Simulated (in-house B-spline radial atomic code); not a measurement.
# Ts¹⁰⁴⁺: ionisation energy by several methods

Aim: the ionisation energy of Ts¹⁰⁴⁺ by several methods, each as the difference of two self-consistent energies (Ts¹⁰⁴⁺ and the next ion, [Ne] 3s2).

Method: scalar-relativistic (X2C), several functionals, spin-polarised; spherical all-electron atom at the radial basis limit. Code: in-house B-spline radial atomic code version 1.

### Step 1. The system

- element: tennessine (Z = 117)
- charge: +104
- electrons: 13
- configuration: [Ne] 3s2 3p1
- nucleus: Fermi, rms radius 6.129 fm

Outer shells as boxes (Hund's rule):

[Ne] 3s2 3p1
```
[Ne] core
3s [↑↓]
3p [↑ ][  ][  ]
```

Where spins are not typed, each open shell is filled with up spins first.

The configuration is taken from the isoelectronic series, and need not be the lowest at this charge.

### Step 2. PBEsol

The run's settings:

```ini
Z = 117
electrons = 13.0
configuration = [Ne] 3s2 3p1
hamiltonian = x2c
method = pbesol
spin_polarised = True
nucleus = fermi
rms_radius = 6.128898200322215
mass_number = 294
atomic_mass = 294.21084
speed_of_light = 137.035999084
```

Results of the run (chosen fields of its result record, rounded):

```text
status: converged
scf [iteration, energy, orbital gradient]:
  - [1, -35130.0091473, 20.0]
  - [2, -35182.4480358, 0.875]
  - [3, -35182.5362241, 0.417]
  - [4, -35182.55625, 0.199]
  - [5, -35182.5621156, 0.00922]
  - [6, -35182.5621288, 6.03e-06]
  - [7, -35182.5621288, 1.42e-08]
energy [hartree]: {"total": -35182.5621288, "kinetic": 60161.3540078, "nuclear": -97088.9641829, "coulomb": 2077.85054397, "xc": -332.802497674}
orbitals [hartree, bohr; first row names the columns]:
  - ["name", "occ", "eps", "<r>", "<r^2>", "<1/r>", "r_max"]
  - ["1s up", 1.0, -8379.1049, 0.0078889, 9.6898e-05, 270.9, 0.0034656]
  - ["1s down", 1.0, -8378.8048, 0.0078887, 9.6892e-05, 270.91, 0.0034655]
  - ["2s up", 1.0, -2082.5546, 0.03609, 0.0016211, 69.754, 0.030833]
  - ["2s down", 1.0, -2082.3191, 0.036089, 0.0016209, 69.749, 0.030835]
  - ["2p up", 3.0, -1653.8691, 0.037294, 0.0017314, 35.679, 0.02831]
  - ["2p down", 3.0, -1653.5485, 0.037291, 0.001731, 35.678, 0.028315]
  - ["3s up", 1.0, -826.90335, 0.092968, 0.010059, 24.463, 0.088564]
  - ["3s down", 1.0, -825.84331, 0.092964, 0.010059, 24.47, 0.088536]
  - ["3p up", 1.0, -705.70338, 0.10004, 0.011736, 15.14, 0.095372]
sum_r [bohr^k]: {"-1": 959.4521, "1": 0.5976884, "2": 0.04567631}
radius_at_0.001 [bohr]: 0.3225
radius_enclosing [bohr]: {"0.5": 0.03499, "0.9": 0.101, "0.99": 0.1602}
slater [hartree]:
  F0(3s up,3s up): 9.747
  F0(3s up,3s down): 9.7473
  F0(3s up,3p up): 9.3303
  G1(3s up,3p up): 5.8005
  F0(3s down,3s down): 9.7477
  F0(3s down,3p up): 9.3306
  F0(3p up,3p up): 9.0267
  F2(3p up,3p up): 4.339
ionisation_energy [hartree]: 709.689537
```

Run time: 0.19 s. Hardware: 1 thread, shared host.

The run also solves the next ion with the same method; the record keeps the difference, ionisation_energy. radius_at_0.001 is where the density falls to 0.001 electrons per bohr³.

Radial density 4πr²n(r) and radial functions P(r) = rR(r):

```
r (bohr)      4πr²n  3s down    3p up
0.000736      126.9   1.7371   0.0763
 0.00102      155.2   1.8973   0.1130
 0.00141      183.5   2.0234   0.1674
 0.00195      208.3   2.0882   0.2491
 0.00270      224.2   2.0507   0.3712
 0.00373      224.7   1.8590   0.5488
 0.00516      206.4   1.4521   0.8020
 0.00713      173.8   0.7855   1.1422
 0.00987      144.1  -0.1425   1.5628
  0.0137      143.1  -1.2113   1.9990
  0.0189      178.5  -2.0715   2.2714
  0.0261      212.5  -2.2378   2.1001
  0.0361      185.9  -1.2220   1.1542
  0.0500      108.0   0.9113  -0.6270
  0.0691      58.52   3.0286  -2.5725
  0.0956      42.25   3.5881  -3.4472
   0.132      17.91   2.3324  -2.6110
   0.183      2.360   0.7802  -1.0689
   0.253    0.06801   0.1146  -0.2044
   0.350  0.0002553   0.0055  -0.0140
```

Clear maxima of the radial density (full grid of the record): 0.0032, 0.026 bohr.

X-ray form factor of the spherical density:

```
sinθ/λ (1/Å)  f (electrons)
           0         13.000
         0.1         12.997
         0.2         12.987
         0.3         12.970
         0.4         12.946
         0.6         12.880
         0.8         12.788
           1         12.672
         1.4         12.374
         1.8         12.000
         2.5         11.213
           4          9.337
           6          7.235
```

### Step 3. LDA (PW92)

Changes to the settings of step 2:

```diff
@@ -4,3 +4,3 @@
 hamiltonian = x2c
-method = pbesol
+method = lda,pw
 spin_polarised = True
```

Results of the run:

```text
status: converged
scf [iteration, energy, orbital gradient]:
  - [1, -35111.0592509, 20.0]
  - [2, -35163.0579584, 0.888]
  - [3, -35163.1469549, 0.423]
  - [4, -35163.1671476, 0.202]
  - [5, -35163.1730557, 0.00943]
  - [6, -35163.1730693, 6.51e-06]
  - [7, -35163.1730693, 1.09e-08]
energy [hartree]: {"total": -35163.1730693, "kinetic": 60080.1573662, "nuclear": -97007.2418847, "coulomb": 2077.11675015, "xc": -313.205300935}
orbitals [hartree, bohr; first row names the columns]:
  - ["name", "occ", "eps", "<r>"]
  - ["1s up", 1.0, -8374.37, 0.0078952]
  - ["1s down", 1.0, -8374.054, 0.007895]
  - ["2s up", 1.0, -2081.3784, 0.036113]
  - ["2s down", 1.0, -2081.1121, 0.036111]
  - ["2p up", 3.0, -1653.6869, 0.037299]
  - ["2p down", 3.0, -1653.3441, 0.037297]
  - ["3s up", 1.0, -826.60668, 0.092994]
  - ["3s down", 1.0, -825.63234, 0.092987]
  - ["3p up", 1.0, -705.66219, 0.10004]
sum_r [bohr^k]: {"-1": 958.4817, "1": 0.5978233, "2": 0.04569393}
ionisation_energy [hartree]: 709.681461
```

Wall time 0.22 s (1 thread, shared host).

### Step 4. exchange-only LDA

Changes to the settings of step 3:

```diff
@@ -4,3 +4,3 @@
 hamiltonian = x2c
-method = lda,pw
+method = lda,
 spin_polarised = True
```

Results of the run:

```text
status: converged
scf [iteration, energy, orbital gradient]:
  - [1, -35109.0409429, 20.0]
  - [2, -35161.0205054, 0.888]
  - [3, -35161.109491, 0.423]
  - [4, -35161.129681, 0.202]
  - [5, -35161.1355882, 0.00943]
  - [6, -35161.1356018, 6.51e-06]
  - [7, -35161.1356018, 1.1e-08]
energy [hartree]: {"total": -35161.1356018, "kinetic": 60079.446414, "nuclear": -97006.5080462, "coulomb": 2077.09075994, "xc": -311.164729574}
orbitals [hartree, bohr; first row names the columns]:
  - ["name", "occ", "eps", "<r>"]
  - ["1s up", 1.0, -8374.1691, 0.0078953]
  - ["1s down", 1.0, -8373.851, 0.007895]
  - ["2s up", 1.0, -2081.2108, 0.036113]
  - ["2s down", 1.0, -2080.9404, 0.036111]
  - ["2p up", 3.0, -1653.5225, 0.0373]
  - ["2p down", 3.0, -1653.1745, 0.037297]
  - ["3s up", 1.0, -826.48528, 0.092998]
  - ["3s down", 1.0, -825.47376, 0.092988]
  - ["3p up", 1.0, -705.54527, 0.10005]
sum_r [bohr^k]: {"-1": 958.4745, "1": 0.5978348, "2": 0.04569613}
ionisation_energy [hartree]: 709.558787
```

Run time: 0.15 s. Hardware: 1 thread, shared host.

### Step 5. OLYP

Changes to the settings of step 4:

```diff
@@ -4,3 +4,3 @@
 hamiltonian = x2c
-method = lda,
+method = optx,lyp
 spin_polarised = True
```

Results of the run:

```text
status: converged
scf [iteration, energy, orbital gradient]:
  - [1, -35143.4770055, 20.0]
  - [2, -35196.2943901, 0.834]
  - [3, -35196.3788267, 0.398]
  - [4, -35196.3980418, 0.19]
  - [5, -35196.4036862, 0.00861]
  - [6, -35196.4036984, 5.34e-06]
  - [7, -35196.4036984, 5.15e-08]
energy [hartree]: {"total": -35196.4036984, "kinetic": 60209.9363491, "nuclear": -97137.9837866, "coulomb": 2078.43798206, "xc": -346.794242888}
orbitals [hartree, bohr; first row names the columns]:
  - ["name", "occ", "eps", "<r>"]
  - ["1s up", 1.0, -8381.119, 0.0078863]
  - ["1s down", 1.0, -8380.8043, 0.0078859]
  - ["2s up", 1.0, -2083.8426, 0.036073]
  - ["2s down", 1.0, -2083.6618, 0.036072]
  - ["2p up", 3.0, -1654.6174, 0.037284]
  - ["2p down", 3.0, -1654.3181, 0.037282]
  - ["3s up", 1.0, -827.37532, 0.092943]
  - ["3s down", 1.0, -825.98921, 0.092943]
  - ["3p up", 1.0, -706.02107, 0.10003]
sum_r [bohr^k]: {"-1": 960.0327, "1": 0.5975263, "2": 0.04565162}
ionisation_energy [hartree]: 709.893561
```

Run time: 0.35 s. Hardware: 1 thread, shared host.

### Step 6. The ladder

| method | rung | total energy (hartree) | ΔSCF (eV) | −ε highest (eV) |
| --- | --- | --- | --- | --- |
| LDA (PW92) | LDA | -35163.1731 | 19311.4 | 19202.0 (3p up) |
| exchange-only LDA | LDA | -35161.1356 | 19308.1 | 19198.9 (3p up) |
| PBEsol | GGA | -35182.5621 | 19311.6 | 19203.2 (3p up) |
| OLYP | GGA | -35196.4037 | 19317.2 | 19211.8 (3p up) |

What this shows: For the ionisation energy the methods span 9.1 eV, from exchange-only LDA (19308.1 eV) to OLYP (19317.2 eV), which is 0.047 % of the mean. No tabulated value is at hand. Relativistic terms that a run leaves out are large in so heavy an atom.

Members of this set that are not shown: 3 used exact exchange with fractional occupations of an open shell, which is unsound here.

What each method cost (CPU seconds, one thread, shared host; runs marked * also made radial tables):

| method | CPU time |
| --- | --- |
| exchange-only LDA | 0.15 s |
| PBEsol* | 0.19 s |
| LDA (PW92)* | 0.22 s |
| OLYP | 0.35 s |
